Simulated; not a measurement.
**HCN (SMILES C#N) at wB97M-V/STO-3G**

What is the electronic atomisation energy of HCN at wB97M-V/STO-3G? 

Program for the calculation: unnamed code.

55 further runs of the same task are left out: 9 that didn't finish, 46 set aside as unsound or not needed.

## 1. The structure to begin with

The species is HCN (3 atoms), meant as a singlet with charge 0. SMILES: `C#N`. Geometry: relaxed at PBE0-D4/def2-TZVP.

Bond lengths: C1–N2 1.146 Å, C1–H3 1.069 Å. Angles: N2–C1–H3 180.0°.

## 2. The energy at wB97M-V/STO-3G

Input file molecule.yaml:

```yaml
crystal:
  periodic: [false, false, false]
  atoms:
    - {symbol: C, position_ang: [-0.005600, -0.024400, -0.005600]}
    - {symbol: "N", position_ang: [0.252000, 1.061000, 0.255200]}
    - {symbol: H, position_ang: [-0.246400, -1.036600, -0.249500]}
basis:
  gaussian: {orbitals: STO-3G}
total_charge: 0
hamiltonian: {xc: {name: wB97M-V}}
accuracy: high
```

Command:

```sh
$ dft run molecule.yaml --threads 1 --pin off --max-ram 2610MiB --events-out events.jsonl --progress --plain --runs-dir runs
```

The program printed:

```text
Warning: RAYON_NUM_THREADS=1 ignored (pool sized by the plan → 1); use --threads N
Functional definition: wB97M-V
  name "wB97M-V"
  parameter omega = 0.3/bohr
  parameter cx = 0.15
  parameter cx01 = 1.007
  parameter cx10 = 0.259
  parameter css00 = 0.443
  parameter css04 = -1.437
  parameter css10 = -4.535
  parameter css20 = -3.390
  parameter css43 = 4.278
  parameter cos00 = 1.000
  parameter cos10 = 1.358
  parameter cos20 = 2.924
  parameter cos21 = -8.812
  parameter cos60 = -1.390
  parameter cos61 = 9.142
  parameter b = 6.0
  parameter c = 0.01
  gx(w, u) = 1 - cx + cx01*u + cx10*w
  gss(w, u) = css00 + css04*u^4 + css10*w + css20*w^2 + css43*w^4*u^3
  gos(w, u) = cos00 + cos10*w + (cos20 + cos21*u)*w^2 + (cos60 + cos61*u)*w^6
  exchange = spin_sum(e_x_unif_sr(omega)*gx(b97_w, b97_u_x)) + cx*exact_x_sr(omega) + exact_x_lr(omega)
  correlation = spin_sum(e_c_pw_mod_same_spin*gss(b97_w, b97_u_same))
      + integral(e_c_pw_mod_opposite_spin*gos(b97_w_opposite, b97_u_opposite)) + vv10(b, c)
168 factors; integrals over basis functions are off by at most 2.2e-8 eV
94 factors; integrals over basis functions are off by at most 5.5e-10 eV
mean field evaluation 1: about -2506.5576 eV, gradient 3.0e1 eV
mean field evaluation 2: about -2504.4691 eV, gradient 4.4e1 eV
mean field evaluation 4: about -2509.0339 eV, gradient 2.5e-1 eV
mean field evaluation 8: about -2508.9801 eV, gradient 1.7e-3 eV
mean field evaluation 16: about -2508.9801 eV, gradient 3.4e-8 eV
mean field -2508.98007200 eV, -92.2033169981 hartree, gradient 3.4e-8 eV, S^2 0.000000; 0 other end points of the search recorded, 0 dependent functions left out
reference -2508.98007344 eV, -92.2033170511 hartree; 7, 7 occupied and 4, 4 virtual orbitals, 168 factors
Total energy: -2508.98007344 eV, -92.2033170511 hartree
```

Run time: 2.7 s. Hardware: 1 thread of Intel Xeon Platinum 8488C (Sapphire Rapids), shared host; peak memory 0.18 GiB.

## 3. The C atom, same level

Input file in.yaml:

```yaml
crystal:
  periodic: [false, false, false]
  atoms:
    - {symbol: C, position_ang: [0.000000, 0.000000, 0.000000]}
basis:
  gaussian:
    orbitals: STO-3G
magnetization:
  spin_polarized: true
  initial_magnetization: 2
hamiltonian:
  xc: {name: wB97M-V}
accuracy: high
```

Command:

```sh
$ dft run in.yaml --threads 1 --pin off --max-ram 2610MiB --events-out events.jsonl --progress --plain --runs-dir runs
```

The program printed, cut to the lines that bear on the results:

```text
Warning: RAYON_NUM_THREADS=1 ignored (pool sized by the plan → 1); use --threads N
Functional definition: wB97M-V
  name "wB97M-V"
[...]
  gx(w, u) = 1 - cx + cx01*u + cx10*w
  gss(w, u) = css00 + css04*u^4 + css10*w + css20*w^2 + css43*w^4*u^3
  gos(w, u) = cos00 + cos10*w + (cos20 + cos21*u)*w^2 + (cos60 + cos61*u)*w^6
[...]
      + integral(e_c_pw_mod_opposite_spin*gos(b97_w_opposite, b97_u_opposite)) + vv10(b, c)
15 factors; integrals over basis functions are off by at most 9.8e-10 eV
15 factors; integrals over basis functions are off by at most 5.5e-10 eV
[...]
mean field -1016.30781270 eV, -37.3486232384 hartree, gradient 0.0e0 eV, S^2 2.000000; 0 other end points of the search recorded, 0 dependent functions left out
reference -1016.30781374 eV, -37.3486232768 hartree; 4, 2 occupied and 1, 3 virtual orbitals, 15 factors
Total energy: -1016.30781374 eV, -37.3486232768 hartree
```

It took 0.65 s on 1 thread of Intel Xeon Platinum 8488C (Sapphire Rapids), shared host; peak memory 0.16 GiB.

## 4. The H atom, same level

Input file molecule.yaml:

```yaml
crystal:
  periodic: [false, false, false]
  atoms:
    - symbol: H
      position_ang: [0.000000, 0.000000, 0.000000]
basis:
  gaussian: {orbitals: STO-3G}
magnetization: {spin_polarized: true, initial_magnetization: 1}
hamiltonian: {xc: {name: wB97M-V}}
accuracy: high
```

Run the same way, it converges to -0.45654 Eh (log not shown).

## 5. The N atom

Input file input.yaml:

```yaml
crystal:
  periodic: [false, false, false]
  atoms:
    - {symbol: N, position_ang: [0.000000, 0.000000, 0.000000]}
basis:
  gaussian:
    orbitals: STO-3G
magnetization:
  spin_polarized: true
  initial_magnetization: 3
hamiltonian:
  xc: {name: wB97M-V}
accuracy: high
```

Run the same way, it converges to -53.89131 Eh (log not shown).

## 6. What came out

Level: wB97M-V/STO-3G.

| quantity | value |
| --- | --- |
| molecule: total energy | -92.20332 Eh |
| C atom: total energy | -37.34862 Eh |
| C atom: ⟨S²⟩ | 2.000 |
| H atom: total energy | -0.45654 Eh |
| H atom: ⟨S²⟩ | 0.750 |
| N atom: total energy | -53.89131 Eh |
| N atom: ⟨S²⟩ | 3.750 |
| electronic atomisation energy | 13.792 eV |

In words: Taking the molecule apart into free atoms costs 13.79 eV (318 kcal/mol), before zero-point energy and without spin-orbit coupling. In a minimal basis such a difference can be off by several eV, whatever the method.
